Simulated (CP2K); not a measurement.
# CH5BN2 (SMILES C=NBN): GFN2-xTB

Aim: the energy change on altering one bond length of CH5BN2 at GFN2-xTB, from 2 runs. 

The results are computed with CP2K 2026.2.

4 further runs of the same task are left out: 2 that didn't finish, 2 set aside as unsound or not needed.

## 1. The molecule

The species is CH5BN2 (9 atoms), meant as a singlet with charge 0. SMILES: `C=NBN`. The shape is that of a GFN2-xTB optimisation. This is one conformer, not always the lowest.

Bond lengths: C1–N2 1.237 Å, N2–B3 1.378 Å, B3–N4 1.402 Å, C1–H5 1.091 Å, C1–H6 1.096 Å, B3–H7 1.174 Å, N4–H8 1.003 Å, N4–H9 1.004 Å. Angles: C1–N2–B3 157.8°, N2–B3–N4 121.4°, N2–C1–H5 120.9°, N2–C1–H6 123.6°, N2–B3–H7 117.7°, N4–B3–H7 120.6°, B3–N4–H8 123.1°, B3–N4–H9 123.2°, H5–C1–H6 115.6°, H8–N4–H9 113.5°.

## 2. Energy and gradient at GFN2-xTB

Input file run.inp:

```
&GLOBAL
   PROJECT_NAME run
   RUN_TYPE ENERGY_FORCE
   PRINT_LEVEL MEDIUM
&END GLOBAL

&FORCE_EVAL
   METHOD QUICKSTEP
   &DFT
      &QS
         METHOD XTB
         EPS_DEFAULT 1.0E-10
         &XTB
            GFN_TYPE TBLITE
            &TBLITE
               METHOD GFN2
            &END TBLITE
            CHECK_ATOMIC_CHARGES F
         &END XTB
      &END QS
      &POISSON
         PERIODIC NONE
         POISSON_SOLVER ANALYTIC
      &END POISSON
      &SCF
         SCF_GUESS ATOMIC
         EPS_SCF 1.0E-07
         MAX_SCF 150
         ADDED_MOS 2
         &DIAGONALIZATION
            ALGORITHM STANDARD
         &END DIAGONALIZATION
         &MIXING
            METHOD DIRECT_P_MIXING
            ALPHA 0.4
         &END MIXING
      &END SCF
      &PRINT
         &MOMENTS
            PERIODIC F
            REFERENCE COM
            MAX_MOMENT 1
         &END MOMENTS
         &MO ON
            ENERGIES T
            OCCUPATION_NUMBERS T
            NDIGITS 6
            &EACH
               QS_SCF 0
            &END EACH
            ADD_LAST NUMERIC
         &END MO
         &HIRSHFELD OFF
         &END HIRSHFELD
      &END PRINT
   &END DFT
   &SUBSYS
      &CELL
         ABC 17.2 15.1 14.2
         PERIODIC NONE
      &END CELL
      &COORD
         UNIT bohr
         C     -3.3578732     0.2771094     0.9054056
         N     -1.3291011     0.4155508    -0.2456644
         B      1.2093869     0.8626411    -0.6097201
         N      2.9821390    -1.1064913    -0.5480584
         H     -5.1139201    -0.1401610    -0.0927667
         H     -3.5369437     0.5580550     2.9503916
         H      1.8250975     2.9189277    -1.1670760
         H      4.7940462    -0.8834470    -1.0550530
         H      2.5271496    -2.9022036    -0.1374398
      &END COORD
      &TOPOLOGY
         &CENTER_COORDINATES
         &END CENTER_COORDINATES
      &END TOPOLOGY
   &END SUBSYS
   &PRINT
      &FORCES ON
      &END FORCES
   &END PRINT
&END FORCE_EVAL
```

The run is started by

```bash
OMP_NUM_THREADS=1 cp2k.psmp -i run.inp > run.out 2>&1
```

Log:

```text
CP2K| version string:                                       CP2K version 2026.2
[...]
 GLOBAL| Method name                                                        CP2K
[...]
 GLOBAL| Run type                                                   ENERGY_FORCE
[...]
                             - Atoms:                                          9
[...]
                             - Spherical basis functions:                     21
[...]
 Number of electrons:                                                         22
[...]
  *** SCF run converged in    16 steps ***
[...]
  Fermi energy:                                                -0.26660814978581
[...]
 TB_DIPOLE| Moment [Debye]          0.20673315      -0.77726720       0.28358274
 TB_DIPOLE| Derivative [a.u.]       0.00000000       0.00000000       0.00000000
[...]
 ENERGY| Total FORCE_EVAL ( QS ) energy [hartree]            -11.773336977058694
 FORCES| Atomic forces [hartree/bohr]
 FORCES|   Atom     x               y               z               |f|
 FORCES|      1 -4.67717021E-05  7.50599079E-05  1.00264647E-04   1.33695854E-04
 FORCES|      2  6.82677312E-05 -8.52167908E-06  5.36539161E-05   8.72458873E-05
 FORCES|      3 -1.98372602E-05  8.78525547E-05 -1.05937417E-04   1.39047922E-04
 FORCES|      4 -1.13823430E-04  1.36084796E-04  6.43692858E-05   1.88727978E-04
 FORCES|      5  7.61324807E-05  4.47922951E-05  8.54030389E-05   1.22866527E-04
 FORCES|      6 -5.47805168E-05 -6.69291037E-05 -1.77660043E-04   1.97594283E-04
 FORCES|      7 -5.58044772E-05 -1.14069654E-04  7.88488131E-06   1.27232846E-04
 FORCES|      8  9.28100494E-05  4.36928630E-07  6.75793443E-06   9.30567883E-05
 FORCES|      9  5.38071246E-05 -1.54706045E-04 -3.47362436E-05   1.67438865E-04
 FORCES| Sum     8.15455559E-17  5.11472375E-17  1.64337944E-16
 FORCES| Total atomic force                                       1.90453872E-16
[...]
```

Run time: 0.46 s. Hardware: 1 thread of Arm Neoverse N1, shared host; peak memory 0.14 GiB.

## 3. The distorted shape at the same level

Input file molecule.inp:

```
&GLOBAL
   PROJECT molecule
   RUN_TYPE ENERGY_FORCE
   PRINT_LEVEL MEDIUM
&END GLOBAL

&FORCE_EVAL
   METHOD QUICKSTEP
   &DFT
      &QS
         METHOD XTB
         EPS_DEFAULT 1.0E-10
         &XTB
            GFN_TYPE TBLITE
            &TBLITE
               METHOD GFN2
            &END TBLITE
            CHECK_ATOMIC_CHARGES F
         &END XTB
      &END QS
      &POISSON
         PERIODIC NONE
         POISSON_SOLVER ANALYTIC
      &END POISSON
      &SCF
         SCF_GUESS ATOMIC
         EPS_SCF 1.0E-07
         MAX_SCF 150
         ADDED_MOS 2
         &DIAGONALIZATION
            ALGORITHM STANDARD
         &END DIAGONALIZATION
         &MIXING
            METHOD DIRECT_P_MIXING
            ALPHA 0.4
         &END MIXING
      &END SCF
      &PRINT
         &MOMENTS
            PERIODIC F
            REFERENCE COM
            MAX_MOMENT 1
         &END MOMENTS
         &MO ON
            ENERGIES T
            OCCUPATION_NUMBERS T
            NDIGITS 6
            &EACH
               QS_SCF 0
            &END EACH
            ADD_LAST NUMERIC
         &END MO
         &HIRSHFELD OFF
         &END HIRSHFELD
      &END PRINT
   &END DFT
   &SUBSYS
      &CELL
         ABC 17.2 15.1 14.8
         PERIODIC NONE
      &END CELL
      &COORD
         UNIT bohr
         C     -3.2504291     0.1085383    -0.3216163
         N     -1.2216569     0.2469796    -1.4726862
         B      1.3168311     0.6940699    -1.8367420
         N      3.0895832    -1.2750625    -1.7750802
         H     -5.0064760    -0.3087321    -1.3197885
         H     -3.5369437     0.5580550     2.9503916
         H      1.9325416     2.7503565    -2.3940978
         H      4.9014904    -1.0520181    -2.2820748
         H      2.6345938    -3.0707747    -1.3644616
      &END COORD
      &TOPOLOGY
         &CENTER_COORDINATES
         &END CENTER_COORDINATES
      &END TOPOLOGY
   &END SUBSYS
   &PRINT
      &FORCES ON
      &END FORCES
   &END PRINT
&END FORCE_EVAL
```

The run is started by

```bash
OMP_NUM_THREADS=1 cp2k.psmp -i molecule.inp -o molecule.out
```

Log:

```text
CP2K| version string:                                       CP2K version 2026.2
[...]
 GLOBAL| Method name                                                        CP2K
[...]
 GLOBAL| Run type                                                   ENERGY_FORCE
[...]
                             - Atoms:                                          9
[...]
                             - Spherical basis functions:                     21
[...]
 Number of electrons:                                                         22
[...]
  *** SCF run converged in    19 steps ***
[...]
  Fermi energy:                                                -0.27804439403741
[...]
 TB_DIPOLE| Moment [Debye]          1.28605149      -1.04923650      -1.49682932
 TB_DIPOLE| Derivative [a.u.]       0.00000000       0.00000000       0.00000000
[...]
 ENERGY| Total FORCE_EVAL ( QS ) energy [hartree]            -11.703569156117412
 FORCES| Atomic forces [hartree/bohr]
 FORCES|   Atom     x               y               z               |f|
 FORCES|      1  2.77609964E-02  6.58305879E-03  1.50079639E-02   3.22373784E-02
 FORCES|      2 -4.77931913E-02 -4.10280728E-03  3.25641781E-02   5.79779946E-02
 FORCES|      3  1.64013374E-02 -1.24365093E-04 -8.23848749E-04   1.64224865E-02
 FORCES|      4 -5.25181499E-03  4.33555642E-03 -1.43731154E-03   6.96020651E-03
 FORCES|      5  3.01775579E-03  2.82135536E-03  1.55088665E-02   1.60496678E-02
 FORCES|      6  5.16036031E-03 -8.63684830E-03 -6.17377000E-02   6.25521228E-02
 FORCES|      7  2.74001539E-04 -5.62660698E-04 -1.54934551E-04   6.44723677E-04
 FORCES|      8  6.22730074E-04  2.51424163E-04  4.08464835E-04   7.86034589E-04
 FORCES|      9 -1.92175236E-04 -5.64713360E-04  6.64321529E-04   8.92835704E-04
 FORCES| Sum    -1.10940987E-16  1.88325917E-16  1.38344197E-16
 FORCES| Total atomic force                                       2.58676769E-16
[...]
```

It took 0.46 s on 1 thread of Arm Neoverse N1, shared host; peak memory 0.14 GiB.

## 4. Results

Level: GFN2-xTB.

```
                                                         quantity         value
                                        first shape: total energy  -11.77334 Eh
           first shape: dipole moment (from atomic charges alone)        0.85 D
                                         first shape: HOMO energy      -9.48 eV
                                         first shape: LUMO energy      -6.36 eV
                                       first shape: HOMO–LUMO gap       3.12 eV
                            first shape: largest force on an atom    0.010 eV/Å
                                    distorted shape: total energy  -11.70357 Eh
       distorted shape: dipole moment (from atomic charges alone)        2.24 D
                                     distorted shape: HOMO energy      -9.83 eV
                                     distorted shape: LUMO energy      -6.67 eV
                                   distorted shape: HOMO–LUMO gap       3.16 eV
                        distorted shape: largest force on an atom    3.217 eV/Å
energy change with the C1–H6 bond stretched from 1.096 to 1.754 Å      1.898 eV
```

What this shows: With the C1–H6 bond stretched from 1.096 to 1.754 Å the energy rises by 1.90 eV (44 kcal/mol). The dipole (first shape) comes from point charges on the atoms alone, without atomic dipoles, so it is partial. The dipole (distorted shape) comes from point charges on the atoms alone, without atomic dipoles, so it is partial.
